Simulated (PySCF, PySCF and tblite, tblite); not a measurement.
# C5H12OSi: a path driven as ring inversion, and NMR exchange, part 2 of 4

PySCF and tblite. Atoms count from 0. Earlier steps stand in the parts before.

### Step 15. Shieldings, start: CAM-B3LYP/pcSseg-1 in dichloromethane

What the job is given:

```
{"job": {"kind": "nmr", "xc": "CAM-B3LYP", "basis": "pcSseg-1", "solvent": "dichloromethane", "pop": false}, "charge": 0, "multiplicity": 1}
C     -1.825988     0.293203    -0.113361
C     -1.139448    -1.069348    -0.086324
O     -0.046158    -1.056218    -0.984820
C      1.215709    -1.383215    -0.438468
C      1.743412    -0.231809     0.409612
Si     0.856778     1.341101    -0.215453
C     -0.922813     1.372789     0.471910
H     -2.768288     0.232907     0.437040
H     -2.051588     0.529749    -1.154139
H     -1.838605    -1.853152    -0.409683
H     -0.807950    -1.302430     0.930875
H      1.856025    -1.530535    -1.311461
H      1.162631    -2.330560     0.116002
H      1.524331    -0.394637     1.465494
H      2.824858    -0.160158     0.322666
H      1.558200     2.490415     0.384352
H      0.903797     1.456125    -1.671455
H     -1.368381     2.349191     0.281996
H     -0.886327     1.255832     1.557755
```

What it wrote:

```text
coarse grid: 15584 points
cycle   1  E = -562.1520065039  dE =  9.160e-01  |g| = 6.083e-01  |ddm| = 3.725e+00
cycle   2  E = -562.1391642498  dE =  1.284e-02  |g| = 7.033e-01  |ddm| = 9.743e-01
cycle   3  E = -562.2241962579  dE = -8.503e-02  |g| = 6.906e-02  |ddm| = 5.628e-01
cycle   4  E = -562.2249203685  dE = -7.241e-04  |g| = 3.120e-02  |ddm| = 6.674e-02
cycle   5  E = -562.2251379610  dE = -2.176e-04  |g| = 5.180e-03  |ddm| = 2.742e-02
cycle   6  E = -562.2251441968  dE = -6.236e-06  |g| = 7.696e-04  |ddm| = 6.333e-03
final grid: 143640 points
cycle   7  E = -562.2915440105  dE = -3.476e-05  |g| = 4.973e-03  |ddm| = 1.713e-02
cycle   8  E = -562.2915441110  dE = -1.005e-07  |g| = 5.156e-03  |ddm| = 7.280e-03
cycle   9  E = -562.2915496532  dE = -5.542e-06  |g| = 5.460e-04  |ddm| = 3.459e-03
cycle  10  E = -562.2915496983  dE = -4.511e-08  |g| = 2.155e-04  |ddm| = 5.968e-04
cycle  11  E = -562.2915497073  dE = -8.935e-09  |g| = 3.528e-05  |ddm| = 2.258e-04
cycle  12  E = -562.2915497076  dE = -2.669e-10  |g| = 8.411e-06  |ddm| = 4.446e-05
converged SCF energy = -562.2915497076

GIAO shielding tensors (ppm)
atom      isotropic    diamagn.    paramagn.     s11        s22        s33       span
  0 C      153.398     246.922     -93.524    142.324    155.794    162.075     19.751
  1 C      109.650     245.873    -136.224     73.635    100.976    154.339     80.704
  2 O      280.551     401.233    -120.682    245.237    276.907    319.508     74.271
  3 C      115.219     242.382    -127.163     86.973     94.240    164.446     77.473
  4 C      166.554     255.118     -88.564    135.973    175.543    188.146     52.172
  5 Si     387.394     879.042    -491.648    340.430    389.907    431.844     91.414
  6 C      172.254     251.054     -78.800    159.559    175.819    181.383     21.824
  7 H       29.944      29.466       0.478     24.705     27.923     37.205     12.500
  8 H       30.194      30.729      -0.536     26.323     28.056     36.202      9.879
  9 H       27.487      29.269      -1.783     21.852     27.009     33.600     11.749
 10 H       28.607      32.244      -3.637     25.095     27.849     32.876      7.781
 11 H       27.821      29.332      -1.511     22.490     27.099     33.875     11.385
 12 H       27.880      29.251      -1.371     22.734     27.425     33.481     10.746
 13 H       30.146      32.597      -2.451     27.155     28.077     35.204      8.049
 14 H       30.528      30.116       0.413     26.014     27.873     37.699     11.685
 15 H       27.932      29.399      -1.467     24.022     25.932     33.842      9.821
 16 H       27.688      29.971      -2.283     24.717     25.439     32.909      8.192
 17 H       30.762      29.566       1.196     25.617     28.425     38.243     12.626
 18 H       31.103      31.549      -0.447     27.345     28.545     37.417     10.072
```

Run time: 33 s. Hardware: 1 thread of Arm Neoverse V1, shared host; peak memory 0.99 GiB.

Key values: HOMO -8.81 eV, LUMO 2.38 eV; dipole 2.12 D.

### Step 16. Shieldings, saddle of leg 2: CAM-B3LYP/pcSseg-1 in dichloromethane

What the job is given:

```
{"job": {"kind": "nmr", "xc": "CAM-B3LYP", "basis": "pcSseg-1", "solvent": "dichloromethane", "pop": false}, "charge": 0, "multiplicity": 1}
C     -1.578710    -0.125354     0.298955
C     -1.083006    -0.950051    -0.886026
O      0.182924    -1.597403    -0.788284
C      1.029586    -1.366632     0.311144
C      1.846732    -0.074330     0.232952
Si     0.814748     1.463173    -0.210359
C     -0.999958     1.291903     0.356773
H     -1.371360    -0.656750     1.228795
H     -2.667132    -0.065240     0.213739
H     -1.058305    -0.308737    -1.777739
H     -1.800051    -1.759988    -1.078926
H      1.705566    -2.229369     0.303153
H      0.477295    -1.395797     1.258095
H      2.356784     0.057037     1.187748
H      2.623485    -0.197529    -0.522103
H      1.398273     2.639284     0.448101
H      0.846085     1.658759    -1.666448
H     -1.603940     1.940692    -0.280702
H     -1.119016     1.676332     1.371133
```

What it wrote:

```text
coarse grid: 15584 points
cycle   1  E = -562.1401376204  dE =  8.656e-01  |g| = 6.179e-01  |ddm| = 3.741e+00
cycle   2  E = -562.1291956088  dE =  1.094e-02  |g| = 7.070e-01  |ddm| = 9.397e-01
cycle   3  E = -562.2138878129  dE = -8.469e-02  |g| = 6.617e-02  |ddm| = 5.345e-01
cycle   4  E = -562.2145650386  dE = -6.772e-04  |g| = 3.065e-02  |ddm| = 6.258e-02
cycle   5  E = -562.2147767828  dE = -2.117e-04  |g| = 5.141e-03  |ddm| = 2.693e-02
cycle   6  E = -562.2147830185  dE = -6.236e-06  |g| = 8.177e-04  |ddm| = 6.073e-03
final grid: 143640 points
cycle   7  E = -562.2811216548  dE = -3.235e-05  |g| = 5.071e-03  |ddm| = 1.664e-02
cycle   8  E = -562.2811212533  dE =  4.015e-07  |g| = 5.489e-03  |ddm| = 7.512e-03
cycle   9  E = -562.2811274270  dE = -6.174e-06  |g| = 5.529e-04  |ddm| = 3.626e-03
cycle  10  E = -562.2811274741  dE = -4.713e-08  |g| = 1.980e-04  |ddm| = 5.610e-04
cycle  11  E = -562.2811274818  dE = -7.718e-09  |g| = 3.465e-05  |ddm| = 1.919e-04
cycle  12  E = -562.2811274821  dE = -2.433e-10  |g| = 7.432e-06  |ddm| = 4.125e-05
converged SCF energy = -562.2811274821

GIAO shielding tensors (ppm)
atom      isotropic    diamagn.    paramagn.     s11        s22        s33       span
  0 C      163.111     248.003     -84.893    151.750    164.446    173.136     21.387
  1 C      111.583     243.135    -131.552     80.740    100.571    153.437     72.696
  2 O      309.307     397.957     -88.650    256.655    298.867    372.400    115.745
  3 C      122.298     242.798    -120.500     88.411    115.813    162.670     74.258
  4 C      167.830     252.775     -84.946    147.793    165.762    189.934     42.141
  5 Si     387.109     879.215    -492.106    348.501    386.398    426.429     77.928
  6 C      174.282     251.033     -76.750    161.989    169.365    191.492     29.502
  7 H       29.352      31.713      -2.361     26.047     27.932     34.077      8.030
  8 H       29.977      29.612       0.365     23.977     28.459     37.495     13.519
  9 H       27.648      30.726      -3.077     23.955     27.076     31.914      7.958
 10 H       27.389      28.842      -1.453     21.342     27.602     33.223     11.881
 11 H       27.630      28.811      -1.181     21.746     27.589     33.556     11.810
 12 H       27.624      31.443      -3.819     23.900     27.291     31.682      7.781
 13 H       30.922      30.416       0.506     26.403     28.384     37.978     11.575
 14 H       30.376      30.193       0.183     26.172     28.273     36.684     10.513
 15 H       27.817      28.964      -1.148     24.372     25.571     33.507      9.134
 16 H       27.709      29.767      -2.058     24.385     25.710     33.033      8.648
 17 H       30.658      30.239       0.419     25.789     28.737     37.447     11.657
 18 H       30.582      30.426       0.157     25.509     28.510     37.728     12.219
```

Wall time 33 s (1 thread of Arm Neoverse V1, shared host); peak memory 1 GiB.

This run: HOMO -8.53 eV, LUMO 1.97 eV; dipole 2.06 D.

### Step 17. Shieldings, end: CAM-B3LYP/pcSseg-1 in dichloromethane

What the job is given:

```
{"job": {"kind": "nmr", "xc": "CAM-B3LYP", "basis": "pcSseg-1", "solvent": "dichloromethane", "pop": false}, "charge": 0, "multiplicity": 1}
C     -1.477341    -0.162227    -0.540422
C     -1.009539    -1.289847     0.379621
O      0.275013    -1.086064     0.914191
C      1.351745    -1.121416    -0.010205
C      1.647475     0.282580    -0.530637
Si     0.603388     1.463738     0.546294
C     -1.238088     1.194135     0.113202
H     -2.538285    -0.313154    -0.756160
H     -0.937031    -0.214222    -1.487854
H     -1.051477    -2.253581    -0.150430
H     -1.662476    -1.344765     1.255597
H      1.135973    -1.835947    -0.814093
H      2.201523    -1.500371     0.564849
H      2.709215     0.504971    -0.456331
H      1.382047     0.380694    -1.582871
H      0.895053     1.311946     1.969625
H      0.962726     2.834819     0.136999
H     -1.584405     1.976638    -0.562016
H     -1.847033     1.267899     1.014089
```

What it wrote:

```text
coarse grid: 15584 points
cycle   1  E = -562.1510038559  dE =  9.265e-01  |g| = 6.022e-01  |ddm| = 3.739e+00
cycle   2  E = -562.1388192184  dE =  1.218e-02  |g| = 6.943e-01  |ddm| = 9.462e-01
cycle   3  E = -562.2216612461  dE = -8.284e-02  |g| = 7.023e-02  |ddm| = 5.508e-01
cycle   4  E = -562.2224087524  dE = -7.475e-04  |g| = 3.132e-02  |ddm| = 6.719e-02
cycle   5  E = -562.2226273621  dE = -2.186e-04  |g| = 5.339e-03  |ddm| = 2.760e-02
cycle   6  E = -562.2226339992  dE = -6.637e-06  |g| = 8.828e-04  |ddm| = 6.568e-03
final grid: 143640 points
cycle   7  E = -562.2899808386  dE = -3.798e-05  |g| = 5.139e-03  |ddm| = 1.922e-02
cycle   8  E = -562.2899808207  dE =  1.795e-08  |g| = 5.411e-03  |ddm| = 7.670e-03
cycle   9  E = -562.2899869299  dE = -6.109e-06  |g| = 5.607e-04  |ddm| = 3.545e-03
cycle  10  E = -562.2899869762  dE = -4.629e-08  |g| = 2.411e-04  |ddm| = 6.182e-04
cycle  11  E = -562.2899869873  dE = -1.110e-08  |g| = 3.789e-05  |ddm| = 2.451e-04
cycle  12  E = -562.2899869876  dE = -3.057e-10  |g| = 8.953e-06  |ddm| = 4.637e-05
converged SCF energy = -562.2899869876

GIAO shielding tensors (ppm)
atom      isotropic    diamagn.    paramagn.     s11        s22        s33       span
  0 C      156.010     249.763     -93.753    141.257    160.522    166.251     24.994
  1 C      107.111     243.076    -135.965     74.185     94.285    152.865     78.680
  2 O      278.206     401.217    -123.011    220.507    299.660    314.451     93.944
  3 C      115.895     243.606    -127.710     80.343     99.070    168.274     87.932
  4 C      167.155     254.580     -87.425    137.074    169.261    195.130     58.056
  5 Si     392.762     878.586    -485.825    346.980    390.912    440.393     93.413
  6 C      178.328     251.007     -72.679    167.530    177.060    190.395     22.865
  7 H       30.064      30.160      -0.095     24.961     27.832     37.400     12.439
  8 H       29.839      33.034      -3.195     27.170     28.139     34.207      7.037
  9 H       27.953      29.591      -1.638     22.633     27.480     33.747     11.114
 10 H       27.907      29.996      -2.089     22.759     26.730     34.231     11.472
 11 H       28.180      30.183      -2.003     23.808     27.706     33.026      9.218
 12 H       27.550      29.278      -1.728     21.772     27.179     33.699     11.926
 13 H       30.440      30.135       0.305     25.896     27.818     37.606     11.710
 14 H       30.191      32.322      -2.130     27.161     28.051     35.362      8.201
 15 H       27.566      29.698      -2.132     24.557     25.182     32.959      8.401
 16 H       27.876      29.185      -1.309     24.022     25.802     33.804      9.782
 17 H       30.910      30.171       0.739     25.956     28.267     38.506     12.550
 18 H       31.080      30.625       0.455     26.742     28.244     38.253     11.512
```

Run time: 33 s. Hardware: 1 thread of Arm Neoverse V1, shared host; peak memory 1.1 GiB.

In short: HOMO -8.88 eV, LUMO 2.32 eV; dipole 2.38 D.

### Step 18. Single-point energy, saddle of leg 1: CAM-B3LYP/pcSseg-1 in dichloromethane

What the job is given:

```
{"job": {"kind": "sp", "xc": "CAM-B3LYP", "basis": "pcSseg-1", "solvent": "dichloromethane", "pop": false}, "charge": 0, "multiplicity": 1}
C     -1.807670     0.234234     0.255054
C     -1.118052    -1.085165    -0.148762
O     -0.056942    -0.907099    -1.063623
C      1.204056    -1.323182    -0.573488
C      1.670951    -0.353203     0.499557
Si     0.946020     1.319648    -0.055596
C     -0.948994     1.498076     0.110319
H     -2.130102     0.125724     1.292439
H     -2.708819     0.354637    -0.348396
H     -1.856235    -1.747293    -0.620843
H     -0.748277    -1.591299     0.748618
H      1.867526    -1.275493    -1.439437
H      1.157331    -2.365431    -0.226751
H      1.299435    -0.647517     1.480742
H      2.756034    -0.336180     0.562787
H      1.558309     2.350372     0.803453
H      1.356478     1.554471    -1.442547
H     -1.271407     2.035447    -0.781700
H     -1.169642     2.159251     0.948175
```

What it wrote:

```text
coarse grid: 15584 points
cycle   1  E = -562.1440483516  dE =  9.081e-01  |g| = 6.001e-01  |ddm| = 3.735e+00
cycle   2  E = -562.1324389459  dE =  1.161e-02  |g| = 6.908e-01  |ddm| = 9.361e-01
cycle   3  E = -562.2141348930  dE = -8.170e-02  |g| = 6.885e-02  |ddm| = 5.416e-01
cycle   4  E = -562.2148563608  dE = -7.215e-04  |g| = 3.075e-02  |ddm| = 6.598e-02
cycle   5  E = -562.2150676960  dE = -2.113e-04  |g| = 5.136e-03  |ddm| = 2.706e-02
cycle   6  E = -562.2150739109  dE = -6.215e-06  |g| = 7.326e-04  |ddm| = 6.328e-03
final grid: 143640 points
cycle   7  E = -562.2816936569  dE = -3.546e-05  |g| = 4.927e-03  |ddm| = 1.732e-02
cycle   8  E = -562.2816938084  dE = -1.515e-07  |g| = 5.106e-03  |ddm| = 7.233e-03
cycle   9  E = -562.2816992239  dE = -5.415e-06  |g| = 5.557e-04  |ddm| = 3.349e-03
cycle  10  E = -562.2816992703  dE = -4.648e-08  |g| = 2.195e-04  |ddm| = 5.915e-04
cycle  11  E = -562.2816992797  dE = -9.340e-09  |g| = 3.426e-05  |ddm| = 2.227e-04
cycle  12  E = -562.2816992799  dE = -2.433e-10  |g| = 7.912e-06  |ddm| = 4.128e-05
converged SCF energy = -562.2816992799
```

Run time: 15 s. Hardware: 1 thread of Arm Neoverse V1, shared host; peak memory 0.76 GiB.

Key values: HOMO -8.87 eV, LUMO 2.20 eV; dipole 2.26 D.

Single-point energy, minimum 1: CAM-B3LYP/pcSseg-1 in dichloromethane:

What the job is given:

```
{"job": {"kind": "sp", "xc": "CAM-B3LYP", "basis": "pcSseg-1", "solvent": "dichloromethane", "pop": false}, "charge": 0, "multiplicity": 1}
C     -1.500374     0.028787     0.485377
C     -1.215197    -0.974277    -0.632555
O      0.107175    -0.928725    -1.108579
C      1.115016    -1.350075    -0.202102
C      1.647296    -0.157342     0.587382
Si     0.901340     1.388996    -0.247724
C     -0.975539     1.410300     0.110635
H     -1.024876    -0.307074     1.409152
H     -2.579526     0.051684     0.658601
H     -1.827122    -0.734127    -1.506990
H     -1.463940    -1.993498    -0.299511
H      1.902557    -1.768648    -0.835313
H      0.732147    -2.150501     0.442998
H      1.353613    -0.211373     1.635255
H      2.734254    -0.138238     0.570411
H      1.498822     2.559597     0.422623
H      1.223245     1.455855    -1.670990
H     -1.518016     1.772311    -0.762614
H     -1.194915     2.102627     0.923511
```

What it wrote:

```text
coarse grid: 15584 points
cycle   1  E = -562.1515873432  dE =  9.263e-01  |g| = 6.022e-01  |ddm| = 3.738e+00
cycle   2  E = -562.1393500686  dE =  1.224e-02  |g| = 6.945e-01  |ddm| = 9.472e-01
cycle   3  E = -562.2222512726  dE = -8.290e-02  |g| = 7.024e-02  |ddm| = 5.517e-01
cycle   4  E = -562.2229991566  dE = -7.479e-04  |g| = 3.134e-02  |ddm| = 6.726e-02
cycle   5  E = -562.2232179479  dE = -2.188e-04  |g| = 5.342e-03  |ddm| = 2.764e-02
cycle   6  E = -562.2232245924  dE = -6.645e-06  |g| = 8.833e-04  |ddm| = 6.582e-03
final grid: 143640 points
cycle   7  E = -562.2899659859  dE = -3.526e-05  |g| = 5.289e-03  |ddm| = 1.727e-02
cycle   8  E = -562.2899659054  dE =  8.051e-08  |g| = 5.571e-03  |ddm| = 7.838e-03
cycle   9  E = -562.2899723999  dE = -6.495e-06  |g| = 5.731e-04  |ddm| = 3.644e-03
cycle  10  E = -562.2899724493  dE = -4.946e-08  |g| = 2.221e-04  |ddm| = 6.080e-04
cycle  11  E = -562.2899724587  dE = -9.374e-09  |g| = 3.695e-05  |ddm| = 2.221e-04
cycle  12  E = -562.2899724590  dE = -2.786e-10  |g| = 8.529e-06  |ddm| = 4.312e-05
converged SCF energy = -562.2899724590
```

Wall time 15 s (1 thread of Arm Neoverse V1, shared host); peak memory 0.76 GiB.

This run: HOMO -8.88 eV, LUMO 2.32 eV; dipole 2.38 D.

### Step 19. Single-point energy, minimum 2: CAM-B3LYP/pcSseg-1 in dichloromethane

What the job is given:

```
{"job": {"kind": "sp", "xc": "CAM-B3LYP", "basis": "pcSseg-1", "solvent": "dichloromethane", "pop": false}, "charge": 0, "multiplicity": 1}
C     -1.607390    -0.091121     0.299332
C     -1.018070    -1.103674    -0.692053
O      0.016858    -1.926413    -0.198834
C      1.119754    -1.311198     0.430882
C      1.692172    -0.085898    -0.284876
Si     0.786737     1.522597     0.187699
C     -1.103997     1.329027     0.039912
H     -1.364285    -0.404622     1.315639
H     -2.696492    -0.106241     0.209624
H     -0.683027    -0.569855    -1.594342
H     -1.781100    -1.825753    -0.996627
H      1.865353    -2.112179     0.471290
H      0.865580    -1.044537     1.469411
H      2.739463     0.007323     0.004300
H      1.688819    -0.271187    -1.359225
H      1.124542     1.810813     1.590150
H      1.240525     2.613663    -0.681881
H     -1.431643     1.628680    -0.958020
H     -1.594452     2.011395     0.736316
```

What it wrote:

```text
coarse grid: 15584 points
cycle   1  E = -562.1439198379  dE =  8.718e-01  |g| = 6.146e-01  |ddm| = 3.727e+00
cycle   2  E = -562.1342613258  dE =  9.659e-03  |g| = 6.997e-01  |ddm| = 8.994e-01
cycle   3  E = -562.2170565645  dE = -8.280e-02  |g| = 6.552e-02  |ddm| = 5.078e-01
cycle   4  E = -562.2177155670  dE = -6.590e-04  |g| = 3.051e-02  |ddm| = 6.165e-02
cycle   5  E = -562.2179249093  dE = -2.093e-04  |g| = 5.304e-03  |ddm| = 2.659e-02
cycle   6  E = -562.2179315022  dE = -6.593e-06  |g| = 7.979e-04  |ddm| = 6.224e-03
final grid: 143640 points
cycle   7  E = -562.2850123305  dE = -3.615e-05  |g| = 5.042e-03  |ddm| = 1.876e-02
cycle   8  E = -562.2850120837  dE =  2.468e-07  |g| = 5.401e-03  |ddm| = 7.654e-03
cycle   9  E = -562.2850181413  dE = -6.058e-06  |g| = 5.674e-04  |ddm| = 3.565e-03
cycle  10  E = -562.2850181896  dE = -4.832e-08  |g| = 2.226e-04  |ddm| = 5.753e-04
cycle  11  E = -562.2850181992  dE = -9.642e-09  |g| = 3.853e-05  |ddm| = 2.234e-04
cycle  12  E = -562.2850181995  dE = -3.315e-10  |g| = 7.988e-06  |ddm| = 5.012e-05
converged SCF energy = -562.2850181995
```

Wall time 15 s (1 thread of Arm Neoverse V1, shared host); peak memory 0.77 GiB.

Key values: HOMO -8.60 eV, LUMO 2.09 eV; dipole 1.28 D.

**Single-point energy, saddle of leg 3: CAM-B3LYP/pcSseg-1 in dichloromethane**

What the job is given:

```
{"job": {"kind": "sp", "xc": "CAM-B3LYP", "basis": "pcSseg-1", "solvent": "dichloromethane", "pop": false}, "charge": 0, "multiplicity": 1}
C     -1.653660    -0.152450     0.200469
C     -0.933420    -0.995542    -0.856800
O      0.053812    -1.864331    -0.348742
C      1.026462    -1.302146     0.502123
C      1.786020    -0.113212    -0.086849
Si     0.764191     1.496920    -0.150367
C     -1.035411     1.233834     0.441725
H     -1.666652    -0.728883     1.127925
H     -2.693304    -0.033832    -0.110835
H     -0.508948    -0.335073    -1.628935
H     -1.640110    -1.673179    -1.345045
H      1.712796    -2.133895     0.691640
H      0.579100    -1.009831     1.463801
H      2.673320     0.039965     0.526789
H      2.140370    -0.389503    -1.080396
H      1.378383     2.495617     0.735432
H      0.766138     2.011535    -1.528107
H     -1.648547     1.985135    -0.059175
H     -1.100540     1.468870     1.505349
```

What it wrote:

```text
coarse grid: 15584 points
cycle   1  E = -562.1418935393  dE =  8.788e-01  |g| = 6.130e-01  |ddm| = 3.738e+00
cycle   2  E = -562.1319222130  dE =  9.971e-03  |g| = 6.993e-01  |ddm| = 8.994e-01
cycle   3  E = -562.2146898945  dE = -8.277e-02  |g| = 6.616e-02  |ddm| = 5.099e-01
cycle   4  E = -562.2153669940  dE = -6.771e-04  |g| = 3.031e-02  |ddm| = 6.245e-02
cycle   5  E = -562.2155739062  dE = -2.069e-04  |g| = 5.309e-03  |ddm| = 2.665e-02
cycle   6  E = -562.2155805557  dE = -6.649e-06  |g| = 8.399e-04  |ddm| = 6.472e-03
final grid: 143640 points
cycle   7  E = -562.2825382275  dE = -3.544e-05  |g| = 4.896e-03  |ddm| = 1.974e-02
cycle   8  E = -562.2825380286  dE =  1.989e-07  |g| = 5.233e-03  |ddm| = 7.427e-03
cycle   9  E = -562.2825437419  dE = -5.713e-06  |g| = 5.424e-04  |ddm| = 3.521e-03
cycle  10  E = -562.2825437856  dE = -4.364e-08  |g| = 2.209e-04  |ddm| = 5.654e-04
cycle  11  E = -562.2825437949  dE = -9.345e-09  |g| = 3.657e-05  |ddm| = 2.144e-04
cycle  12  E = -562.2825437952  dE = -2.884e-10  |g| = 7.705e-06  |ddm| = 4.664e-05
converged SCF energy = -562.2825437952
```

Run time: 15 s. Hardware: 1 thread of Arm Neoverse V1, shared host; peak memory 0.76 GiB.

Key values: HOMO -8.68 eV, LUMO 1.95 eV; dipole 1.31 D.

[end of part 2 of 4]
